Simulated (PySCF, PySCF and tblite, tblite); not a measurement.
# C₁₂H₉F₃: telling isomers apart by computed NMR

Aim: see whether computed shieldings tell isomers of C₁₂H₉F₃ apart.

Programs: PySCF 2.14.0 with density-fitted response routines of our own, and tblite 0.8.0. All values are computed, except where a source is named. Atoms count from 0 throughout.

## 1. The starting structure

24 atoms, charge 0, multiplicity 1; geometry from: MMFF94s geometry. This is the first candidate.

Bonds of the start (Å): C0–C1 1.51, C0–H15 1.11, C0–H16 1.09, C0–H17 1.09, C13–C14 1.40, C13–H23 1.08, C1–C14 1.42, C1–C2 1.42, C2–C3 1.39, C2–H18 1.08, C3–C4 1.39, C3–H19 1.09, C4–C5 1.41, C4–H20 1.08, C5–C14 1.43, C5–C6 1.40, C6–C7 1.39, C6–H21 1.09, C7–C8 1.39, C7–H22 1.09, C8–C13 1.40, C8–C9 1.52, C9–F10 1.37, C9–F11 1.36 and more.

## 2. GFN2-xTB relaxation, isomer A, conformer 1

Job settings and geometry (Å):

```
{"job": {"xc": "GFN2-xTB", "basis": "xTB", "kind": "relax"}, "charge": 0, "multiplicity": 1}
C      1.845300     1.807500     1.183300
C      1.643600     0.468100     0.525400
C      2.780100    -0.370400     0.387300
C      2.652600    -1.612000    -0.217100
C      1.410800    -2.062200    -0.650700
C      0.266100    -1.257200    -0.525200
C     -0.972900    -1.714000    -0.983100
C     -2.114400    -0.928500    -0.849900
C     -2.041300     0.332300    -0.272500
C     -3.286800     1.182500    -0.107500
F     -4.242700     0.920300    -1.047600
F     -3.885100     0.998100     1.099000
F     -3.035200     2.520800    -0.195700
C     -0.797900     0.794600     0.190100
C      0.373200     0.031200     0.080800
H      1.230700     1.882400     2.107200
H      2.881800     1.981800     1.472800
H      1.553400     2.603800     0.491000
H      3.748700    -0.036000     0.735400
H      3.534200    -2.251800    -0.314000
H      1.339000    -3.037500    -1.113800
H     -1.061100    -2.697400    -1.437700
H     -3.066500    -1.311700    -1.202100
H     -0.767300     1.775000     0.652100
```

On the command line:

```
$ OMP_NUM_THREADS=1 python ens_run.py task.json out
```

One launch serves the whole session.

What it wrote:

```text
step      E/eV     max force
  0   -1210.65311    1.928
  1   -1210.77444    0.680
  2   -1210.79473    0.341
  3   -1210.80650    0.290
  4   -1210.81586    0.225
  5   -1210.82284    0.219
  6   -1210.82877    0.161
  7   -1210.83292    0.125
  8   -1210.83547    0.097
  9   -1210.83663    0.081
 10   -1210.83730    0.060
 11   -1210.83786    0.079
 12   -1210.83835    0.048
 13   -1210.83866    0.037
 14   -1210.83866    0.037
 15   -1210.83880    0.033
 16   -1210.83911    0.034
 17   -1210.83924    0.038
 18   -1210.83956    0.041
 19   -1210.83984    0.037
 20   -1210.84015    0.036
 21   -1210.84048    0.036
 22   -1210.84080    0.036
 23   -1210.84106    0.032
 24   -1210.84124    0.031
 25   -1210.84138    0.024
 26   -1210.84150    0.023
 27   -1210.84160    0.023
 28   -1210.84168    0.020
 29   -1210.84173    0.014
 30   -1210.84176    0.011
 31   -1210.84178    0.009
 32   -1210.84180    0.008
 33   -1210.84181    0.010
 34   -1210.84182    0.009
 35   -1210.84183    0.008
 36   -1210.84184    0.008
 37   -1210.84186    0.008
 38   -1210.84187    0.008
 39   -1210.84188    0.007
 40   -1210.84188    0.005
 41   -1210.84189    0.005
 42   -1210.84189    0.004
 43   -1210.84189    0.004
```

Relaxing gained 0.189 eV and moved the atoms by 0.05 Å on average (rms).

## 3. Shieldings, isomer A, conformer 1: PBE0/6-31G*

Job settings and geometry (Å):

```
{"job": {"xc": "PBE0", "basis": "6-31G*", "kind": "nmr", "pop": true}, "charge": 0, "multiplicity": 1}
C      1.791983     1.811192     1.175815
C      1.645753     0.465619     0.534564
C      2.735334    -0.353798     0.383123
C      2.628104    -1.618741    -0.211997
C      1.419512    -2.071109    -0.658141
C      0.267741    -1.268515    -0.525932
C     -0.991725    -1.716184    -0.978186
C     -2.106600    -0.938780    -0.852642
C     -1.993237     0.333722    -0.265269
C     -3.221928     1.178858    -0.099430
F     -4.160301     0.934164    -1.026816
F     -3.818950     0.977816     1.095254
F     -2.962032     2.496198    -0.161416
C     -0.787675     0.800059     0.192448
C      0.377591     0.015834     0.074824
H      1.173455     1.880736     2.069680
H      2.826534     1.984281     1.460730
H      1.487522     2.600651     0.490010
H      3.703596    -0.021716     0.729157
H      3.512170    -2.230641    -0.312173
H      1.326157    -3.044374    -1.116675
H     -1.060659    -2.694713    -1.429909
H     -3.069206    -1.280190    -1.200283
H     -0.734874     1.779395     0.640820
```

What it wrote:

```text
coarse grid: 21872 points
cycle   1  E = -761.3280492902  dE =  2.941e+00  |g| = 9.639e-01  |ddm| = 5.315e+00
cycle   2  E = -761.1736007478  dE =  1.544e-01  |g| = 1.389e+00  |ddm| = 1.684e+00
cycle   3  E = -761.5031251713  dE = -3.295e-01  |g| = 1.298e-01  |ddm| = 1.043e+00
cycle   4  E = -761.5065522673  dE = -3.427e-03  |g| = 6.488e-02  |ddm| = 2.063e-01
cycle   5  E = -761.5076026789  dE = -1.050e-03  |g| = 2.071e-02  |ddm| = 8.441e-02
cycle   6  E = -761.5077187052  dE = -1.160e-04  |g| = 3.522e-03  |ddm| = 2.676e-02
cycle   7  E = -761.5077214216  dE = -2.716e-06  |g| = 1.341e-03  |ddm| = 5.104e-03
final grid: 217656 points
cycle   8  E = -761.4197874808  dE = -7.599e-05  |g| = 1.028e-02  |ddm| = 5.563e-02
cycle   9  E = -761.4197817646  dE =  5.716e-06  |g| = 1.213e-02  |ddm| = 2.350e-02
cycle  10  E = -761.4198134282  dE = -3.166e-05  |g| = 1.814e-03  |ddm| = 1.243e-02
cycle  11  E = -761.4198141664  dE = -7.382e-07  |g| = 5.255e-04  |ddm| = 2.415e-03
cycle  12  E = -761.4198142374  dE = -7.102e-08  |g| = 1.969e-04  |ddm| = 8.233e-04
cycle  13  E = -761.4198142466  dE = -9.200e-09  |g| = 4.383e-05  |ddm| = 2.307e-04
cycle  14  E = -761.4198142470  dE = -3.884e-10  |g| = 2.091e-05  |ddm| = 6.613e-05
converged SCF energy = -761.4198142470

GIAO shielding tensors (ppm)
atom      isotropic    diamagn.    paramagn.     s11        s22        s33       span
  0 C      174.864     254.725     -79.861    160.688    171.306    192.598     31.910
  1 C       66.064     254.300    -188.236    -21.240     38.804    180.628    201.868
  2 C       73.191     260.396    -187.205    -17.762     68.817    168.519    186.281
  3 C       73.945     258.190    -184.245    -21.624     59.332    184.127    205.751
  4 C       73.966     262.656    -188.690    -14.527     65.646    170.779    185.307
  5 C       68.814     254.542    -185.728     -0.505      4.183    202.765    203.271
  6 C       71.612     263.121    -191.509    -16.730     60.371    171.195    187.925
  7 C       78.671     260.552    -181.881    -13.994     62.022    187.985    201.980
  8 C       72.070     261.443    -189.373     -9.320     57.565    167.966    177.286
  9 C       69.095     247.857    -178.763     62.976     66.373     77.935     14.958
 10 F      280.974     469.629    -188.655    212.039    275.387    355.496    143.457
 11 F      252.796     471.673    -218.877    171.554    249.668    337.167    165.614
 12 F      277.240     477.912    -200.673    209.563    266.624    355.532    145.968
 13 C       76.988     269.339    -192.350    -12.107     57.657    185.414    197.520
 14 C       71.563     256.516    -184.953      4.126     10.927    199.635    195.509
 15 H       29.443      32.369      -2.926     23.810     29.720     34.798     10.988
 16 H       30.002      30.552      -0.550     24.129     30.186     35.692     11.563
 17 H       29.422      32.365      -2.943     23.732     29.748     34.787     11.055
 18 H       24.795      30.048      -5.253     19.791     24.989     29.604      9.813
 19 H       24.713      27.270      -2.557     20.136     26.040     27.963      7.826
 20 H       24.556      30.244      -5.688     19.384     25.352     28.933      9.549
 21 H       24.402      30.494      -6.093     18.946     25.314     28.945      9.999
 22 H       24.477      28.925      -4.448     18.924     24.539     29.967     11.042
 23 H       23.889      36.627     -12.738     16.677     22.142     32.848     16.171
```

It took 63 s on 1 thread of Arm Neoverse V1, shared host; peak memory 1.2 GiB.

In short: HOMO -6.35 eV, LUMO -1.29 eV; dipole 2.96 D.

## 4. Boltzmann average, isomer A: properties at PBE0/6-31G*

Job settings and geometry (Å):

```
{"job": {"study": "conf", "smiles": "Cc1cccc2ccc(C(F)(F)F)cc12", "search": {"seed": 5379, "n_embed": 45, "ff_keep": 10, "window": 2.5, "nmax": 2, "temps": [250, 298.15, 350], "t_ref": 298.15, "order": 0.0005}, "level": {"nmr": {"xc": "PBE0", "basis": "6-31G*"}}, "kind": "conf"}, "charge": 0, "multiplicity": 1}
C      1.791983     1.811192     1.175815
C      1.645753     0.465619     0.534564
C      2.735334    -0.353798     0.383123
C      2.628104    -1.618741    -0.211997
C      1.419512    -2.071109    -0.658141
C      0.267741    -1.268515    -0.525932
C     -0.991725    -1.716184    -0.978186
C     -2.106600    -0.938780    -0.852642
C     -1.993237     0.333722    -0.265269
C     -3.221928     1.178858    -0.099430
F     -4.160301     0.934164    -1.026816
F     -3.818950     0.977816     1.095254
F     -2.962032     2.496198    -0.161416
C     -0.787675     0.800059     0.192448
C      0.377591     0.015834     0.074824
H      1.173455     1.880736     2.069680
H      2.826534     1.984281     1.460730
H      1.487522     2.600651     0.490010
H      3.703596    -0.021716     0.729157
H      3.512170    -2.230641    -0.312173
H      1.326157    -3.044374    -1.116675
H     -1.060659    -2.694713    -1.429909
H     -3.069206    -1.280190    -1.200283
H     -0.734874     1.779395     0.640820
```

What it wrote:

```text
conformer  sym    E(xTB)   E(DFT)   G(298.15 K)  weight  dipole/D
    1     C1      0.000    0.000    0.000   1.0000    2.963

mean shielding (ppm) by class
class atoms           250 K   298.15 K      350 K
  0 C  0            174.864    174.864    174.864
  1 C  1             66.064     66.064     66.064
  2 C  2             73.191     73.191     73.191
  3 C  3             73.945     73.945     73.945
  4 C  4             73.966     73.966     73.966
  5 C  5             68.814     68.814     68.814
  6 C  6             71.612     71.612     71.612
  7 C  7             78.671     78.671     78.671
  8 C  8              72.07      72.07      72.07
  9 C  9             69.095     69.095     69.095
 10 F  10,11,12     270.337    270.337    270.337
 11 C  13            76.988     76.988     76.988
 12 C  14            71.563     71.563     71.563
 13 H  15,16,17      29.622     29.622     29.622
 14 H  18            24.795     24.795     24.795
 15 H  19            24.713     24.713     24.713
 16 H  20            24.556     24.556     24.556
 17 H  21            24.401     24.401     24.401
 18 H  22            24.477     24.477     24.477
 19 H  23            23.889     23.889     23.889
```

Hardware: 1 thread of Arm Neoverse V1, shared host.

The search (ETKDG and KDG, MMFF94s, GFN2-xTB) embedded 45 structures, kept 1 distinct ones after the force field and 1 after xTB; 1 was carried on (window 2.5 kcal/mol at the search's own energies). Energies: PBE0/6-31G* with D3(BJ).

Conformer by conformer (298 K):

```tsv
no.	group	mirror pair	ΔE xTB	ΔE DFT	ΔG	weight (%)	μ (D)	A, B, C (GHz)
1	C1	no	0.00	0.00	0.00	100.0	2.96	1.27, 0.38, 0.31
```

Energies in kcal/mol. ΔG holds xTB vibrations and rotation, symmetry numbers and mirror pairs.

Shifts against references run at the same level ($^{19}$F CFCl3 192.5, $^{1}$H TMS 32.41, $^{13}$C TMS 196.4 ppm of shielding), by class of atoms, at 298 K:

```tsv
atoms	environment	average
C1	substituted aromatic carbon	130.3
C5	ring-fusion aromatic carbon	127.6
C9	CF3 carbon	127.3
C14	ring-fusion aromatic carbon	124.8
C6	aromatic CH	124.8
C8	substituted aromatic carbon	124.3
C2	aromatic CH	123.2
C3	aromatic CH	122.4
C4	aromatic CH	122.4
C13	aromatic CH	119.4
C7	aromatic CH	117.7
C0	methyl carbon on an aromatic ring	21.5
H23	hydrogen on an aromatic CH	8.52
H21	hydrogen on an aromatic CH	8.01
H22	hydrogen on an aromatic CH	7.93
H20	hydrogen on an aromatic CH	7.86
H19	hydrogen on an aromatic CH	7.70
H18	hydrogen on an aromatic CH	7.62
H15, H16, H17	hydrogen on a methyl carbon on an aromatic ring	2.79
F10, F11, F12	fluorine of a CF3 group	-77.8
```

Effective distances for nuclear Overhauser effects, ⟨r⁻⁶⟩^(−1/6) over all pairs of two classes (Å): H20···H21 2.43; H18···H19 2.45; H19···H20 2.47; H21···H22 2.47; H15···H23 2.53; H15···H18 2.70.

## 5. GFN2-xTB relaxation, isomer B, conformer 1

Job settings and geometry (Å):

```
{"job": {"xc": "GFN2-xTB", "basis": "xTB", "kind": "relax"}, "charge": 0, "multiplicity": 1}
C     -2.949000    -1.018000    -0.717000
C     -2.012700     0.065700    -0.268200
C     -2.523400     1.321000     0.061700
C     -1.700400     2.360300     0.477700
C     -0.331100     2.131300     0.610800
C      0.221900     0.883000     0.292100
C      1.612600     0.681400     0.414500
C      2.205800    -0.553000     0.115500
C      3.689500    -0.764400     0.274000
F      4.404400     0.366700     0.036700
F      4.187300    -1.711700    -0.566300
F      4.015400    -1.161100     1.533300
C      1.370400    -1.602700    -0.300700
C      0.000500    -1.413600    -0.440400
C     -0.614000    -0.164400    -0.139800
H     -2.931700    -1.864400    -0.015200
H     -2.695900    -1.345000    -1.722600
H     -3.992600    -0.659900    -0.747700
H     -3.601000     1.518000    -0.021300
H     -2.112000     3.328100     0.734900
H      0.299200     2.958400     0.944000
H      2.248200     1.497800     0.759400
H      1.807200    -2.570800    -0.533700
H     -0.610200    -2.262900    -0.774000
```

What it wrote:

```text
step      E/eV     max force
  0   -1210.68145    1.428
  1   -1210.77194    0.610
  2   -1210.79195    0.366
  3   -1210.80312    0.212
  4   -1210.81191    0.238
  5   -1210.81664    0.204
  6   -1210.82156    0.146
  7   -1210.82529    0.156
  8   -1210.82788    0.099
  9   -1210.82924    0.085
 10   -1210.83010    0.056
 11   -1210.83067    0.052
 12   -1210.83102    0.032
 13   -1210.83102    0.032
 14   -1210.83115    0.032
 15   -1210.83142    0.032
 16   -1210.83155    0.032
 17   -1210.83192    0.035
 18   -1210.83222    0.047
 19   -1210.83249    0.035
 20   -1210.83270    0.031
 21   -1210.83289    0.027
 22   -1210.83303    0.026
 23   -1210.83315    0.025
 24   -1210.83326    0.025
 25   -1210.83335    0.021
 26   -1210.83342    0.015
 27   -1210.83345    0.010
 28   -1210.83347    0.010
 29   -1210.83349    0.011
 30   -1210.83351    0.011
 31   -1210.83352    0.009
 32   -1210.83354    0.011
 33   -1210.83356    0.009
 34   -1210.83357    0.009
 35   -1210.83359    0.009
 36   -1210.83360    0.009
 37   -1210.83361    0.007
 38   -1210.83363    0.008
 39   -1210.83364    0.008
 40   -1210.83365    0.005
 41   -1210.83366    0.006
 42   -1210.83366    0.006
 43   -1210.83367    0.005
 44   -1210.83367    0.005
 45   -1210.83368    0.005
 46   -1210.83369    0.007
 47   -1210.83369    0.007
 48   -1210.83370    0.009
 49   -1210.83372    0.010
 50   -1210.83373    0.009
 51   -1210.83375    0.009
 52   -1210.83378    0.015
 53   -1210.83382    0.020
 54   -1210.83388    0.019
 55   -1210.83394    0.019
 56   -1210.83400    0.022
 57   -1210.83406    0.023
 58   -1210.83412    0.021
 59   -1210.83419    0.025
 60   -1210.83427    0.026
 61   -1210.83432    0.027
 62   -1210.83440    0.020
 63   -1210.83447    0.016
 64   -1210.83458    0.020
 65   -1210.83462    0.017
 66   -1210.83467    0.017
 67   -1210.83470    0.013
 68   -1210.83474    0.014
 69   -1210.83478    0.013
 70   -1210.83483    0.013
 71   -1210.83487    0.012
 72   -1210.83491    0.016
 73   -1210.83495    0.019
 74   -1210.83498    0.021
 75   -1210.83503    0.020
 76   -1210.83513    0.025
 77   -1210.83519    0.027
 78   -1210.83528    0.029
 79   -1210.83537    0.020
 80   -1210.83544    0.029
 81   -1210.83550    0.023
 82   -1210.83554    0.018
 83   -1210.83562    0.017
 84   -1210.83567    0.019
 85   -1210.83576    0.021
 86   -1210.83583    0.020
 87   -1210.83591    0.020
 88   -1210.83601    0.021
 89   -1210.83612    0.019
 90   -1210.83622    0.024
 91   -1210.83617    0.051
 92   -1210.83631    0.023
 93   -1210.83634    0.022
 94   -1210.83642    0.024
 95   -1210.83646    0.023
 96   -1210.83650    0.020
 97   -1210.83654    0.013
 98   -1210.83658    0.012
 99   -1210.83661    0.010
100   -1210.83664    0.020
101   -1210.83667    0.016
102   -1210.83669    0.016
103   -1210.83671    0.012
104   -1210.83674    0.014
105   -1210.83676    0.014
106   -1210.83678    0.013
107   -1210.83680    0.012
108   -1210.83683    0.010
109   -1210.83685    0.012
110   -1210.83687    0.011
111   -1210.83689    0.019
112   -1210.83691    0.012
113   -1210.83694    0.009
114   -1210.83696    0.008
115   -1210.83698    0.008
116   -1210.83700    0.010
117   -1210.83703    0.011
118   -1210.83706    0.012
119   -1210.83710    0.015
120   -1210.83714    0.013
121   -1210.83715    0.034
122   -1210.83719    0.009
123   -1210.83722    0.008
124   -1210.83725    0.007
125   -1210.83727    0.009
126   -1210.83728    0.008
127   -1210.83729    0.009
128   -1210.83731    0.008
129   -1210.83732    0.007
130   -1210.83733    0.007
131   -1210.83734    0.009
132   -1210.83735    0.007
133   -1210.83737    0.007
134   -1210.83738    0.007
135   -1210.83739    0.007
136   -1210.83739    0.006
137   -1210.83740    0.004
138   -1210.83740    0.004
139   -1210.83741    0.004
```

Hardware: 1 thread of Arm Neoverse V1, shared host.

Gain 0.156 eV; displacement 0.23 Å root mean square.

## 6. Shieldings, isomer B, conformer 1: PBE0/6-31G*

Job settings and geometry (Å):

```
{"job": {"xc": "PBE0", "basis": "6-31G*", "kind": "nmr", "pop": false}, "charge": 0, "multiplicity": 1}
C     -2.916702    -1.044554    -0.659499
C     -2.000907     0.065986    -0.243569
C     -2.504139     1.314365     0.022462
C     -1.675890     2.375322     0.414546
C     -0.329859     2.186270     0.541955
C      0.236240     0.922021     0.277549
C      1.624377     0.710510     0.400055
C      2.161019    -0.521667     0.141822
C      3.633777    -0.775207     0.266792
F      4.336345     0.307799     0.627313
F      4.175969    -1.210610    -0.887612
F      3.910040    -1.726017     1.181411
C      1.340354    -1.595908    -0.249063
C     -0.006547    -1.410702    -0.374888
C     -0.602353    -0.155686    -0.119073
H     -2.862662    -1.873396     0.045088
H     -2.645557    -1.418397    -1.645973
H     -3.944598    -0.693152    -0.696896
H     -3.566179     1.490814    -0.071020
H     -2.114774     3.341543     0.613570
H      0.319100     2.994501     0.844360
H      2.256287     1.533588     0.698930
H      1.790415    -2.557164    -0.445036
H     -0.625491    -2.240497    -0.675667
```

What it wrote:

```text
coarse grid: 21872 points
cycle   1  E = -761.3284484581  dE =  2.941e+00  |g| = 9.644e-01  |ddm| = 5.308e+00
cycle   2  E = -761.1744122165  dE =  1.540e-01  |g| = 1.389e+00  |ddm| = 1.683e+00
cycle   3  E = -761.5038533936  dE = -3.294e-01  |g| = 1.285e-01  |ddm| = 1.032e+00
cycle   4  E = -761.5071825440  dE = -3.329e-03  |g| = 6.485e-02  |ddm| = 2.038e-01
cycle   5  E = -761.5082189514  dE = -1.036e-03  |g| = 2.124e-02  |ddm| = 8.453e-02
cycle   6  E = -761.5083399814  dE = -1.210e-04  |g| = 3.780e-03  |ddm| = 2.821e-02
cycle   7  E = -761.5083430425  dE = -3.061e-06  |g| = 1.541e-03  |ddm| = 5.954e-03
final grid: 217656 points
cycle   8  E = -761.4200248841  dE = -7.411e-05  |g| = 1.063e-02  |ddm| = 5.510e-02
cycle   9  E = -761.4200142555  dE =  1.063e-05  |g| = 1.309e-02  |ddm| = 2.571e-02
cycle  10  E = -761.4200524156  dE = -3.816e-05  |g| = 2.313e-03  |ddm| = 1.510e-02
cycle  11  E = -761.4200537969  dE = -1.381e-06  |g| = 5.542e-04  |ddm| = 3.057e-03
cycle  12  E = -761.4200538727  dE = -7.579e-08  |g| = 1.970e-04  |ddm| = 7.723e-04
cycle  13  E = -761.4200538810  dE = -8.327e-09  |g| = 4.727e-05  |ddm| = 2.293e-04
cycle  14  E = -761.4200538815  dE = -4.850e-10  |g| = 2.163e-05  |ddm| = 7.639e-05
converged SCF energy = -761.4200538815

GIAO shielding tensors (ppm)
atom      isotropic    diamagn.    paramagn.     s11        s22        s33       span
  0 C      174.744     253.636     -78.892    160.582    171.020    192.630     32.047
  1 C       67.138     253.815    -186.677    -18.750     39.518    180.646    199.396
  2 C       72.362     260.198    -187.835    -18.798     67.420    168.465    187.263
  3 C       74.712     258.814    -184.102    -20.771     60.705    184.201    204.972
  4 C       72.967     263.464    -190.497    -17.007     65.117    170.790    187.797
  5 C       70.753     256.082    -185.329      2.030      7.409    202.819    200.790
  6 C       73.652     266.246    -192.594    -11.219     58.543    173.633    184.852
  7 C       72.134     261.995    -189.861     -9.395     57.049    168.747    178.142
  8 C       69.354     248.510    -179.156     64.844     65.802     77.415     12.571
  9 F      290.652     473.603    -182.951    216.526    292.917    362.513    145.986
 10 F      261.928     471.652    -209.723    189.551    252.632    343.603    154.052
 11 F      260.996     471.562    -210.567    187.935    252.192    342.860    154.926
 12 C       77.656     261.617    -183.961    -14.856     61.359    186.465    201.322
 13 C       75.946     265.708    -189.763    -17.132     61.481    183.489    200.621
 14 C       70.130     256.178    -186.048      2.037      8.876    199.477    197.439
 15 H       29.476      31.432      -1.956     23.948     29.455     35.023     11.075
 16 H       29.479      31.419      -1.940     23.978     29.419     35.040     11.062
 17 H       30.018      29.667       0.351     24.230     30.221     35.603     11.374
 18 H       24.758      29.572      -4.815     19.783     24.988     29.502      9.719
 19 H       24.735      27.959      -3.224     20.131     26.015     28.058      7.927
 20 H       24.490      31.667      -7.177     19.191     25.003     29.277     10.085
 21 H       24.204      33.024      -8.821     17.925     23.744     30.942     13.017
 22 H       24.430      30.550      -6.119     19.017     24.085     30.189     11.171
 23 H       24.150      34.226     -10.076     17.679     23.824     30.947     13.268
```

Wall time 60 s (1 thread of Arm Neoverse V1, shared host); peak memory 1.2 GiB.

Key values: HOMO -6.37 eV, LUMO -1.23 eV; dipole 3.26 D.

[end of part 1 of 4]
